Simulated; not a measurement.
# KZnH: what a guessed cell relaxes into, part 2 of 3

Aim: relax a trial structure of KZnH and see where it ends.

DFT PBE, scalar-relativistic, plane waves, PAW.

### Step 3. Rough relaxation on the coarse mesh

Contents of input.yaml:

```yaml
crystal:
  lattice:
    - [3.8300967, 0.0, 0.0]
    - [0.0, 3.8300967, 0.0]
    - [0.0, 0.0, 6.79992341]
  atoms:
    - { symbol: K, position: [0.0, 0.5, 0.164] }
    - { symbol: K, position: [0.5, 0.0, 0.836] }
    - { symbol: Zn, position: [0.0, 0.5, 0.63499999] }
    - { symbol: Zn, position: [0.5, 0.0, 0.36500001] }
    - { symbol: H, position: [0.0, 0.0, 0.0] }
    - { symbol: H, position: [0.5, 0.5, 0.0] }
basis:
  ecutwfc: 420
kpoints:
  mp_grid: { grid: [4, 4, 4] }
hamiltonian:
  xc: pbe
scf:
  occupations: { method: gaussian, width: 0.1 }
  lower_state_search: "off"
output:
  forces: true
  stress: true
  eigenvalues: true
relax:
  adjacent_minimum: "off"
  f_tol: 0.04
  max_steps: 70
  cell: { stress_tol: 0.4 }
```

On the command line:

```sh
dft run input.yaml --threads 1 --pin off --max-ram 2048MiB --backend cpu --events-out ev --progress --plain --runs-dir out
```

Output:

```text
Warning: RAYON_NUM_THREADS=1 ignored (pool sized by the plan → 1); use --threads N
Engine: dft, x86_64-unknown-linux-gnu
Pseudopotentials: kind: paw
Pseudopotential: K, paw, valence charge 9, recommended cutoff 420 eV (normal), K.paw
Pseudopotential: Zn, paw, valence charge 12, recommended cutoff 420 eV (normal), Zn.paw
Pseudopotential: H, paw, valence charge 1, recommended cutoff 420 eV (normal), H.paw
Functional definition: PBE
  parameter kappa = 0.804
  parameter beta = 0.06672455060314922
  exchange = pbe_x(kappa = kappa, mu = beta*pi^2/3)
  correlation = pbe_c(beta = beta)
Crystal: 6 atoms, lattice volume = 99.752 Å³
Basis set: ecut = 420 eV, 1951 PW (Γ), exchange–correlation on 54×54×96 points (8 copies of the dense FFT grid, shifted against one another)
Bands: 28, of which v1, the nominal top of the filled ones, is band 22 counted from 1 (21 counted from 0)
Symmetry: 16 space group operations
Space group: P4/nmm (ITA 129), of the structure as read, at distance tolerance 4.6e-5 Å
k-points: 18 of 64
Non-local potential: K, projectors of the file, l = 0: 3, l = 1: 2, l = 2: 2
Non-local potential: Zn, projectors of the file, l = 0: 2, l = 1: 2, l = 2: 3, l = 3: 1
Non-local potential: H, projectors of the file, l = 0: 2, l = 1: 1
PAW form: soft (Blöchl's): semilocal exchange-correlation on the pseudo side does not see the compensation charge
PAW one-centre angular grid: K, 110 points (default); XC on 64 Gauss nodes
PAW one-centre angular grid: Zn, 590 points (default); XC on 64 Gauss nodes
PAW one-centre angular grid: H, 110 points (default); XC on 64 Gauss nodes
Initial density: superposition of atomic densities (neutral atoms: chi_scale 0, normalization atom), corrected by the library's trained network
Initial wavefunctions: pseudopotential atomic-orbital guess
Functional: x = pbe(κ = 0.804, μ = 0.2195149727645171), c = pbe(β = 0.06672455060314922)
SCF iter   1: F=—  HF=-9741.680787 eV  |F-HF|=—  |Δ(HF+E_count)|=         —  Δρ=7.92e-3  dr2=2.75e-1  ethr=1.77e-3  ⟨swp⟩=7.0  Hψ=2252  notcnv=0
preconditioner: auto → Resta (q_TF=auto, 2.380 Å⁻¹)  ε∞=5.4  [insulator: Δε(μ)=0.572 eV  Ē_g=11.167 eV  σ=0.100 eV  W_gap=0.82  n_scr=20 (ndim 8)  ℏωp=23.5 eV  f_vac=0.000  D(μ)=0.71/eV (n_scr^D=2)  ε∞_Penn≈5.4]
SCF iter   2: F=—  HF=-9741.625749 eV  |F-HF|=—  |Δ(HF+E_count)|=   5.50e-2  Δρ=3.22e-3  dr2=5.02e-2  ethr=6.25e-4  ⟨swp⟩=2.0  Hψ=713  notcnv=0  defer=22
SCF iter   3: F=—  HF=-9741.622606 eV  |F-HF|=—  |Δ(HF+E_count)|=   3.14e-3  Δρ=3.83e-3  dr2=1.79e-2  ethr=1.14e-4  ⟨swp⟩=2.1  Hψ=831  notcnv=0  defer=23
SCF iter   4: F=—  HF=-9741.618298 eV  |F-HF|=—  |Δ(HF+E_count)|=   4.31e-3  Δρ=1.40e-3  dr2=1.76e-3  ethr=4.07e-5  ⟨swp⟩=2.0  Hψ=817  notcnv=0  defer=26
SCF iter   5: F=—  HF=-9741.618396 eV  |F-HF|=—  |Δ(HF+E_count)|=   9.83e-5  Δρ=3.92e-4  dr2=6.91e-4  ethr=4.00e-6  ⟨swp⟩=2.9  Hψ=735  notcnv=0  defer=26
SCF iter   6: F=—  HF=-9741.618340 eV  |F-HF|=—  |Δ(HF+E_count)|=   5.60e-5  Δρ=1.02e-4  dr2=7.26e-6  ethr=1.57e-6  ⟨swp⟩=1.4  Hψ=486  notcnv=0  defer=26
SCF iter   7: F=—  HF=-9741.618346 eV  |F-HF|=—  |Δ(HF+E_count)|=   6.13e-6  Δρ=3.82e-5  dr2=4.49e-6  ethr=1.65e-8  ⟨swp⟩=2.0  Hψ=733  notcnv=0  defer=26
SCF iter   8: F=—  HF=-9741.618346 eV  |F-HF|=—  |Δ(HF+E_count)|=   2.72e-7  Δρ=1.39e-5  dr2=5.57e-7  ethr=1.02e-8  ⟨swp⟩=1.0  Hψ=476  notcnv=0  defer=26
SCF iter   9: F=—  HF=-9741.618346 eV  |F-HF|=—  |Δ(HF+E_count)|=   2.23e-8  Δρ=6.52e-6  dr2=1.59e-7  ethr=2.27e-10  ⟨swp⟩=8.0  Hψ=2006  notcnv=0
SCF iter  10: F=-9741.618346 eV  HF=-9741.618346 eV  |F-HF|=1.03e-8  |Δ(HF+E_count)|=   1.81e-8  Δρ=1.80e-6  dr2=1.15e-8  ethr=2.27e-10  ⟨swp⟩=3.0  Hψ=1324  notcnv=0
SCF 1 converged in 10 iterations: F = -9741.618346 eV  dr2 = 1.15e-8
relax step   1: F+E_penalty+E_count = -9741.61834591 eV  Δ(F+E_penalty+E_count) = +0.000e0 eV  max|allowed force component| = 5.610e-1 eV/Å  Δτ_max = 0.0000 Å  P = +13.909 GPa  Ω = 99.752 Å³  (10 SCF iters, dr2 threshold 1.00e-7 eV, accepted)
Crystal: 6 atoms, lattice volume = 112.182 Å³
Basis set: ecut = 420 eV, 2175 PW (Γ), exchange–correlation on 54×54×96 points (8 copies of the dense FFT grid, shifted against one another)
Initial density: handed on by an earlier stage of this run
Initial wavefunctions: those handed on with the density
SCF iter   1: F=—  HF=-9742.870817 eV  |F-HF|=—  |Δ(HF+E_count)|=         —  Δρ=2.23e-2  dr2=1.80e0  ethr=3.10e-3  ⟨swp⟩=7.2  Hψ=2436  notcnv=0
preconditioner: auto → Resta (q_TF=auto, 2.334 Å⁻¹)  ε∞=5.0  [insulator: Δε(μ)=0.114 eV  Ē_g=11.069 eV  σ=0.100 eV  W_gap=0.55  n_scr=20 (ndim 8)  ℏωp=22.2 eV  f_vac=0.000  D(μ)=2.72/eV (n_scr^D=16)  ε∞_Penn≈5.0]
SCF iter   2: F=—  HF=-9742.591079 eV  |F-HF|=—  |Δ(HF+E_count)|=   2.80e-1  Δρ=4.94e-3  dr2=3.32e-2  ethr=3.10e-3  ⟨swp⟩=2.0  Hψ=741  notcnv=0  defer=23
SCF iter   3: F=—  HF=-9742.582812 eV  |F-HF|=—  |Δ(HF+E_count)|=   8.27e-3  Δρ=2.04e-3  dr2=4.26e-3  ethr=7.54e-5  ⟨swp⟩=2.0  Hψ=864  notcnv=0  defer=23
SCF iter   4: F=—  HF=-9742.581806 eV  |F-HF|=—  |Δ(HF+E_count)|=   1.01e-3  Δρ=1.02e-3  dr2=8.92e-4  ethr=9.67e-6  ⟨swp⟩=2.0  Hψ=670  notcnv=0  defer=23
SCF iter   5: F=—  HF=-9742.581812 eV  |F-HF|=—  |Δ(HF+E_count)|=   5.78e-6  Δρ=3.75e-4  dr2=8.71e-5  ethr=2.03e-6  ⟨swp⟩=2.0  Hψ=733  notcnv=0  defer=23
SCF iter   6: F=—  HF=-9742.581850 eV  |F-HF|=—  |Δ(HF+E_count)|=   3.78e-5  Δρ=7.70e-5  dr2=9.27e-6  ethr=1.98e-7  ⟨swp⟩=2.3  Hψ=833  notcnv=0  defer=23
SCF iter   7: F=-9742.581849 eV  HF=-9742.581849 eV  |F-HF|=2.41e-8  |Δ(HF+E_count)|=   3.66e-7  Δρ=1.63e-5  dr2=2.79e-7  ethr=1.36e-9  ⟨swp⟩=8.7  Hψ=3091  notcnv=0
SCF 2 converged in 7 iterations: F = -9742.581849 eV  dr2 = 2.79e-7
relax step   2: F+E_penalty+E_count = -9742.58184945 eV  Δ(F+E_penalty+E_count) = -9.635e-1 eV  max|allowed force component| = 1.173e-1 eV/Å  Δτ_max = 0.0685 Å  P = +8.114 GPa  Ω = 112.182 Å³  energy of the carried Pulay correction = -4.758e-3 eV  (7 SCF iters, dr2 threshold 6.00e-7 eV, accepted)
Crystal: 6 atoms, lattice volume = 124.778 Å³
Basis set: ecut = 420 eV, 2427 PW (Γ), exchange–correlation on 54×54×96 points (8 copies of the dense FFT grid, shifted against one another)
iter 1 solved again at ethr=8.18e-4 eV; its pass at ethr=3.10e-3 eV (dr2=3.60e-1 eV) is discarded
SCF iter   1: F=—  HF=-9743.216432 eV  |F-HF|=—  |Δ(HF+E_count)|=         —  Δρ=1.06e-2  dr2=3.62e-1  ethr=8.18e-4  ⟨swp⟩=1.0  Hψ=3124  notcnv=0
preconditioner: auto → Kerker (q_TF=auto, 2.293 Å⁻¹)  [metal: Δε(μ)=0.008 eV  Ē_g=10.917 eV  σ=0.100 eV  W_gap=0.05  n_scr=28 (ndim 8)  ℏωp=21.0 eV  f_vac=0.000  D(μ)=1.85/eV (n_scr^D=6)]
SCF iter   2: F=—  HF=-9743.167090 eV  |F-HF|=—  |Δ(HF+E_count)|=   4.93e-2  Δρ=2.47e-3  dr2=3.06e-2  ethr=8.18e-4  ⟨swp⟩=1.4  Hψ=529  notcnv=0
SCF iter   3: F=—  HF=-9743.162224 eV  |F-HF|=—  |Δ(HF+E_count)|=   4.87e-3  Δρ=1.48e-3  dr2=7.61e-3  ethr=6.96e-5  ⟨swp⟩=2.0  Hψ=860  notcnv=0
SCF iter   4: F=—  HF=-9743.161078 eV  |F-HF|=—  |Δ(HF+E_count)|=   1.15e-3  Δρ=9.74e-4  dr2=2.63e-3  ethr=1.73e-5  ⟨swp⟩=2.0  Hψ=679  notcnv=0
SCF iter   5: F=—  HF=-9743.160675 eV  |F-HF|=—  |Δ(HF+E_count)|=   4.03e-4  Δρ=3.01e-4  dr2=4.38e-4  ethr=5.98e-6  ⟨swp⟩=2.0  Hψ=690  notcnv=0
SCF iter   6: F=—  HF=-9743.160568 eV  |F-HF|=—  |Δ(HF+E_count)|=   1.07e-4  Δρ=1.38e-4  dr2=7.85e-5  ethr=9.95e-7  ⟨swp⟩=2.0  Hψ=725  notcnv=0
SCF iter   7: F=—  HF=-9743.160566 eV  |F-HF|=—  |Δ(HF+E_count)|=   1.84e-6  Δρ=6.15e-5  dr2=6.02e-6  ethr=1.79e-7  ⟨swp⟩=2.2  Hψ=828  notcnv=0
SCF iter   8: F=—  HF=-9743.160566 eV  |F-HF|=—  |Δ(HF+E_count)|=   1.24e-7  Δρ=1.98e-5  dr2=6.20e-7  ethr=1.37e-8  ⟨swp⟩=2.0  Hψ=718  notcnv=0
SCF iter   9: F=-9743.160566 eV  HF=-9743.160566 eV  |F-HF|=5.16e-8  |Δ(HF+E_count)|=   1.27e-8  Δρ=8.06e-6  dr2=1.12e-7  ethr=1.36e-9  ⟨swp⟩=8.7  Hψ=2367  notcnv=0
SCF 3 converged in 9 iterations: F = -9743.160566 eV  dr2 = 1.12e-7
relax step   3: F+E_penalty+E_count = -9743.16056624 eV  Δ(F+E_penalty+E_count) = -5.787e-1 eV  max|allowed force component| = 1.042e-1 eV/Å  Δτ_max = 0.0435 Å  P = +4.658 GPa  Ω = 124.778 Å³  energy of the carried Pulay correction = -9.046e-3 eV  (9 SCF iters, dr2 threshold 6.00e-7 eV, accepted)
[... from here on, the SCF cycles and remarks between the steps are left out ...]
relax step   4: F+E_penalty+E_count = -9743.50343472 eV  Δ(F+E_penalty+E_count) = -3.429e-1 eV  max|allowed force component| = 8.653e-2 eV/Å  Δτ_max = 0.0491 Å  P = +2.299 GPa  Ω = 136.960 Å³  energy of the carried Pulay correction = -1.277e-2 eV  (7 SCF iters, dr2 threshold 6.00e-7 eV, accepted)
relax step   5: F+E_penalty+E_count = -9743.64350323 eV  Δ(F+E_penalty+E_count) = -1.401e-1 eV  max|allowed force component| = 8.304e-2 eV/Å  Δτ_max = 0.0754 Å  P = -0.005 GPa  Ω = 149.017 Å³  energy of the carried Pulay correction = -1.610e-2 eV  (7 SCF iters, dr2 threshold 6.00e-7 eV, accepted)
relax step   6: F+E_penalty+E_count = -9743.65123751 eV  Δ(F+E_penalty+E_count) = -7.734e-3 eV  max|allowed force component| = 6.784e-2 eV/Å  Δτ_max = 0.0417 Å  P = -0.254 GPa  Ω = 149.909 Å³  energy of the carried Pulay correction = -1.633e-2 eV  (6 SCF iters, dr2 threshold 4.31e-7 eV, accepted)
relax step   7: F+E_penalty+E_count = -9743.66591517 eV  Δ(F+E_penalty+E_count) = -1.468e-2 eV  max|allowed force component| = 8.314e-2 eV/Å  Δτ_max = 0.1126 Å  P = -0.390 GPa  Ω = 149.331 Å³  energy of the carried Pulay correction = -1.618e-2 eV  (7 SCF iters, dr2 threshold 2.88e-7 eV, accepted)
relax step   8: F+E_penalty+E_count = -9743.68053598 eV  Δ(F+E_penalty+E_count) = -1.462e-2 eV  max|allowed force component| = 6.183e-2 eV/Å  Δτ_max = 0.0654 Å  P = -0.285 GPa  Ω = 147.546 Å³  energy of the carried Pulay correction = -1.571e-2 eV  (6 SCF iters, dr2 threshold 6.00e-7 eV, accepted)
relax step   9: F+E_penalty+E_count = -9743.70777729 eV  Δ(F+E_penalty+E_count) = -2.724e-2 eV  max|allowed force component| = 8.004e-2 eV/Å  Δτ_max = 0.1909 Å  P = +0.071 GPa  Ω = 143.757 Å³  energy of the carried Pulay correction = -1.468e-2 eV  (7 SCF iters, dr2 threshold 2.39e-7 eV, accepted)
relax step  10: F+E_penalty+E_count = -9743.74125510 eV  Δ(F+E_penalty+E_count) = -3.348e-2 eV  max|allowed force component| = 1.046e-1 eV/Å  Δτ_max = 0.1922 Å  P = +0.064 GPa  Ω = 141.625 Å³  energy of the carried Pulay correction = -1.409e-2 eV  (7 SCF iters, dr2 threshold 4.00e-7 eV, accepted)
relax step  11: F+E_penalty+E_count = -9743.78724892 eV  Δ(F+E_penalty+E_count) = -4.599e-2 eV  max|allowed force component| = 1.660e-1 eV/Å  Δτ_max = 0.1939 Å  P = +0.008 GPa  Ω = 139.554 Å³  energy of the carried Pulay correction = -1.351e-2 eV  (7 SCF iters, dr2 threshold 6.00e-7 eV, accepted)
relax step  12: F+E_penalty+E_count = -9743.85377001 eV  Δ(F+E_penalty+E_count) = -6.652e-2 eV  max|allowed force component| = 1.918e-1 eV/Å  Δτ_max = 0.1954 Å  P = -0.050 GPa  Ω = 137.207 Å³  energy of the carried Pulay correction = -1.284e-2 eV  (7 SCF iters, dr2 threshold 6.00e-7 eV, accepted)
relax step  13: F+E_penalty+E_count = -9743.92046910 eV  Δ(F+E_penalty+E_count) = -6.670e-2 eV  max|allowed force component| = 1.616e-1 eV/Å  Δτ_max = 0.1959 Å  P = -0.094 GPa  Ω = 134.470 Å³  energy of the carried Pulay correction = -1.204e-2 eV  (7 SCF iters, dr2 threshold 6.00e-7 eV, accepted)
relax step  14: F+E_penalty+E_count = -9743.97399579 eV  Δ(F+E_penalty+E_count) = -5.353e-2 eV  max|allowed force component| = 2.103e-1 eV/Å  Δτ_max = 0.1402 Å  P = +0.012 GPa  Ω = 132.466 Å³  energy of the carried Pulay correction = -1.144e-2 eV  (7 SCF iters, dr2 threshold 6.00e-7 eV, accepted)
relax step  15: F+E_penalty+E_count = -9743.99251398 eV  Δ(F+E_penalty+E_count) = -1.852e-2 eV  max|allowed force component| = 1.089e-1 eV/Å  Δτ_max = 0.1923 Å  P = -0.146 GPa  Ω = 130.758 Å³  energy of the carried Pulay correction = -1.092e-2 eV  (8 SCF iters, dr2 threshold 6.00e-7 eV, accepted)
relax step  16: F+E_penalty+E_count = -9743.99466049 eV  Δ(F+E_penalty+E_count) = -2.147e-3 eV  max|allowed force component| = 1.047e-1 eV/Å  Δτ_max = 0.1326 Å  P = +0.013 GPa  Ω = 134.656 Å³  energy of the carried Pulay correction = -1.209e-2 eV  (7 SCF iters, dr2 threshold 6.00e-7 eV, accepted)
relax step  17: F+E_penalty+E_count = -9744.00409214 eV  Δ(F+E_penalty+E_count) = -9.432e-3 eV  max|allowed force component| = 2.918e-3 eV/Å  Δτ_max = 0.0676 Å  P = -0.031 GPa  Ω = 132.634 Å³  energy of the carried Pulay correction = -1.149e-2 eV  (6 SCF iters, dr2 threshold 6.00e-7 eV, accepted)
Basis set: ecut = 420 eV, 2585 PW (Γ), exchange–correlation on 60×60×100 points (8 copies of the dense FFT grid, shifted against one another)
Initial wavefunctions: pseudopotential atomic-orbital guess (no wavefunctions were taken with the density)
iter 1 solved again at ethr=2.56e-6 eV; its pass at ethr=3.10e-3 eV (dr2=1.13e-3 eV) is discarded
SCF iter   1: F=—  HF=-9743.977748 eV  |F-HF|=—  |Δ(HF+E_count)|=         —  Δρ=1.89e-3  dr2=4.72e-4  ethr=2.56e-6  ⟨swp⟩=2.2  Hψ=3241  notcnv=0
preconditioner: auto → LDOS  [metal: Δε(μ)=0.091 eV  Ē_g=11.105 eV  σ=0.100 eV  W_gap=0.48  n_scr=36 (ndim 8)  ℏωp=20.4 eV  f_vac=0.033  D(μ)=1.16/eV (n_scr^D=2)  β→1.0]
SCF iter   2: F=—  HF=-9744.028651 eV  |F-HF|=—  |Δ(HF+E_count)|=   5.09e-2  Δρ=8.75e-4  dr2=9.34e-4  ethr=1.07e-6  ⟨swp⟩=2.0  Hψ=865  notcnv=0
SCF iter   3: F=—  HF=-9744.027708 eV  |F-HF|=—  |Δ(HF+E_count)|=   9.44e-4  Δρ=2.49e-4  dr2=6.04e-5  ethr=1.07e-6  ⟨swp⟩=2.0  Hψ=755  notcnv=0
SCF iter   4: F=—  HF=-9744.028072 eV  |F-HF|=—  |Δ(HF+E_count)|=   3.65e-4  Δρ=1.47e-4  dr2=1.84e-5  ethr=1.37e-7  ⟨swp⟩=2.0  Hψ=742  notcnv=0
SCF iter   5: F=—  HF=-9744.028278 eV  |F-HF|=—  |Δ(HF+E_count)|=   2.06e-4  Δρ=2.61e-5  dr2=8.19e-7  ethr=4.18e-8  ⟨swp⟩=2.0  Hψ=743  notcnv=0
SCF iter   6: F=—  HF=-9744.028278 eV  |F-HF|=—  |Δ(HF+E_count)|=   2.72e-7  Δρ=7.03e-6  dr2=6.58e-8  ethr=1.86e-9  ⟨swp⟩=2.0  Hψ=766  notcnv=0
SCF iter   7: F=—  HF=-9744.028278 eV  |F-HF|=—  |Δ(HF+E_count)|=   1.01e-7  Δρ=1.71e-6  dr2=1.04e-8  ethr=1.50e-10  ⟨swp⟩=2.0  Hψ=864  notcnv=0
SCF iter   8: F=-9744.028278 eV  HF=-9744.028278 eV  |F-HF|=1.16e-10  |Δ(HF+E_count)|=   4.45e-9  Δρ=7.08e-7  dr2=1.86e-9  ethr=8.73e-12  ⟨swp⟩=4.0  Hψ=1489  notcnv=0
SCF 18 converged in 8 iterations: F = -9744.028278 eV  dr2 = 1.86e-9
relax step  18: F+E_penalty+E_count = -9744.02827794 eV  Δ(F+E_penalty+E_count) = -2.419e-2 eV  max|allowed force component| = 2.590e-3 eV/Å  Δτ_max = 0.0000 Å  P = +0.226 GPa  Ω = 132.634 Å³  stress off target by 2.75e-1 GPa  SCF on the basis re-selected at this cell (its energy is not comparable with the rows above)  (8 SCF iters)
basis re-selected at this cell: Δ(F+E_penalty+E_count) = -2.419e-2 eV, ΔP = +0.257 GPa vs the last step (what re-selecting the basis moved, of the pressure what is left beyond the Pulay correction that the steps carried, after the strain that the cell walked since its last selection, with what the two solves' SCF thresholds leave and, on support functions, any second-order correction that the steps lacked; it is no measure of the basis error at this ecutwfc). The dense FFT grid was sized anew with the basis: this SCF ran on 30×30×50 points, the steps before it on 27×27×48, so part of this shift can come from that change (see relax.cell in the input reference). This SCF's stress stands 2.75e-1 GPa from its target on what of the cell is left free (relax.cell.stress_tol is 4.00e-1 GPa) and its largest allowed force component is 2.59e-3 eV/Å (relax.f_tol is 4.00e-2 eV/Å): within both
SCF converged after 8 iterations
Free energy (F): -9744.028278 eV
Harris-Foulkes:  -9744.028278 eV  (|F-HF|=1.16e-10)
Internal energy: -9744.022799 eV  (E = F + TS)
E sigma→0 (E₀):  -9744.025539 eV
Entropy (-TS):   -0.005479 eV (-0.913 meV/atom)
Fermi energy:    4.787211 eV
--- Per-component energies (eV) ---
  E_band       = -250.763500
  E_kinetic    = 792.964934
  E_local      = -5463.919452  (includes V_loc(G=0)·N_el)
  E_nonlocal   = 1251.548874
  E_hartree    = 2233.423070
  E_xc         = -560.138671
  E_vxc        = -453.106120  (∫ρ·V_xc dr)
  E_paw        = -5215.629571  (= ΣΔE_a)
  E_vpaw       = -845.096733  (= ΣTr[D̂ρ^β])
  E_aug_tail   = -0.002781  (compensation charges beyond the density's cutoff)
  E_ewald      = -2782.269201
  E_smearing   = -0.005479  (= −TS)
  E_closure    = -0.000000  (closes the sum)
  Σ components = -9744.028278   (vs F -9744.028278, Δ=0.00e0)
--- Forces (eV/Å), atoms counted from 1 ---
  atom   1  K      0.00000000     0.00000000     0.00259005
  atom   2  K      0.00000000     0.00000000    -0.00259005
  atom   3  Zn     0.00000000     0.00000000     0.00009529
  atom   4  Zn     0.00000000     0.00000000    -0.00009529
  atom   5  H      0.00000000     0.00000000     0.00000000
  atom   6  H      0.00000000     0.00000000    -0.00000000
  max |Σ_I F_I| component: 0.00e0 eV/Å
--- Stress (GPa, compression-positive) ---
        0.275471       0.000000       0.000000
        0.000000       0.275471       0.000000
        0.000000       0.000000       0.125922
  P = ⅓ Tr σ = 0.2256 GPa (2.256 kbar)
--- Band table (eV; the first three rows and the last of 18) ---
  k-point 0: bands = ["-26.3529", "-26.3403", "-9.9771", "-9.8486", "-9.8417", "-9.8417", "-9.8009", "-9.8009", "-2.3302", "-2.2764", "-2.0778", "-2.0625", "-2.0606", "-2.0606", "-2.0264", "-1.9804", "-1.9795", "-1.9795", "-1.8999", "1.9943", "3.4497", "3.4947", "7.0786", "7.0786", "8.4738", "8.5142", "8.6169", "9.0105"]
  k-point 1: bands = ["-26.3525", "-26.3406", "-9.9635", "-9.8643", "-9.8405", "-9.8405", "-9.8021", "-9.8021", "-2.3117", "-2.2761", "-2.0749", "-2.0624", "-2.0605", "-2.0605", "-2.0267", "-1.9805", "-1.9793", "-1.9793", "-1.8766", "1.6974", "3.4997", "3.9626", "6.9643", "7.0577", "7.0577", "8.2045", "9.4117", "9.5854"]
  k-point 2: bands = ["-26.3521", "-26.3410", "-9.9432", "-9.8868", "-9.8392", "-9.8392", "-9.8034", "-9.8034", "-2.2946", "-2.2758", "-2.0721", "-2.0623", "-2.0603", "-2.0603", "-2.0269", "-1.9806", "-1.9792", "-1.9792", "-1.8497", "1.4730", "3.5047", "4.5978", "6.0265", "7.0374", "7.0374", "8.0004", "9.7448", "9.9793"]
  k-point 17: bands = ["-26.3351", "-26.3351", "-9.9509", "-9.9509", "-9.8968", "-9.8968", "-9.8805", "-9.8805", "-2.1996", "-2.1996", "-2.0642", "-2.0642", "-2.0041", "-2.0041", "-1.9850", "-1.9850", "-1.9768", "-1.9768", "1.0412", "1.0412", "2.1133", "2.1133", "5.9945", "5.9945", "6.9001", "6.9001", "8.1220", "8.1220"]
--- Relaxed structure (17 steps of the walk, 17 accepted, 1 SCFs on fresh bases) ---
  F+E_penalty+E_count = -9744.02827794 eV   max|allowed force component| = 2.590e-3 eV/Å   (the final SCF, on the basis selected at the relaxed cell)
  cell:  # Å, volume = 132.6338 Å³
    - [4.243531903701499, -6.004258029591089e-33, 0.0]
    - [-6.004258029591089e-33, 4.2435319037014985, 0.0]
    - [0.0, 0.0, 7.365447224194464]
  atoms:
    - { symbol: K, position: [-4.836080592262083e-35, 0.5, 0.2993258404779849] }
    - { symbol: K, position: [0.5, -1.5271833449248734e-35, 0.7006741595220152] }
    - { symbol: Zn, position: [-4.600373838061461e-35, 0.5, 0.8620788189325137] }
    - { symbol: Zn, position: [0.5, 1.1441598693488457e-35, 0.13792118106748613] }
    - { symbol: H, position: [9.090260135091384e-35, -2.6860748864112655e-35, -6.802913783511992e-19] }
    - { symbol: H, position: [0.5, 0.5, -6.802913783511993e-19] }
```

Wall time 79 s (1 thread of Intel Xeon Platinum 8375C at 2.90GHz (Ice Lake), shared host); peak memory 0.44 GiB.

Relaxation path:

| step | energy from step 1 (eV/cell) | largest force component (eV/Å) | pressure (GPa) | volume (Å³) |
| --- | --- | --- | --- | --- |
| 1 | 0.0000 | 0.5610 | 13.91 | 99.75 |
| 2 | -0.9635 | 0.1173 | 8.11 | 112.18 |
| 3 | -1.5422 | 0.1042 | 4.66 | 124.78 |
| 4 | -1.8851 | 0.0865 | 2.30 | 136.96 |
| 5 | -2.0252 | 0.0830 | 0.00 | 149.02 |
| 6 | -2.0329 | 0.0678 | -0.25 | 149.91 |
| 7 | -2.0476 | 0.0831 | -0.39 | 149.33 |
| 8 | -2.0622 | 0.0618 | -0.28 | 147.55 |
| 9 | -2.0894 | 0.0800 | 0.07 | 143.76 |
| 10 | -2.1229 | 0.1046 | 0.06 | 141.62 |
| 11 | -2.1689 | 0.1660 | 0.01 | 139.55 |
| 12 | -2.2354 | 0.1918 | -0.05 | 137.21 |
| 13 | -2.3021 | 0.1616 | -0.09 | 134.47 |
| 14 | -2.3557 | 0.2103 | 0.01 | 132.47 |
| 15 | -2.3742 | 0.1089 | -0.15 | 130.76 |
| 16 | -2.3763 | 0.1047 | 0.01 | 134.66 |
| 17 | -2.3857 | 0.0029 | -0.03 | 132.63 |
| 18 | -2.4099 | 0.0026 | 0.23 | 132.63 |

Step 1 is the start. Step 18 repeats the geometry before it on a plane-wave basis chosen anew for that cell, so its energy need not be comparable with the rows above.

|  | before | after | change |
| --- | --- | --- | --- |
| a (Å) | 3.830 | 4.244 | +10.8 % |
| b (Å) | 3.830 | 4.244 | +10.8 % |
| c (Å) | 6.800 | 7.365 | +8.3 % |
| volume (Å³/atom) | 16.63 | 22.11 | +33.0 % |
| shortest distance (Å) | 2.216 | 2.352 | +6.2 % |
| space group (0.01 Å) | P4/nmm | P4/nmm | same |

Forces and stress were held to the start's 16 operations: a distortion of lower symmetry was not tested.

(Part 2 of 3 ends here.)
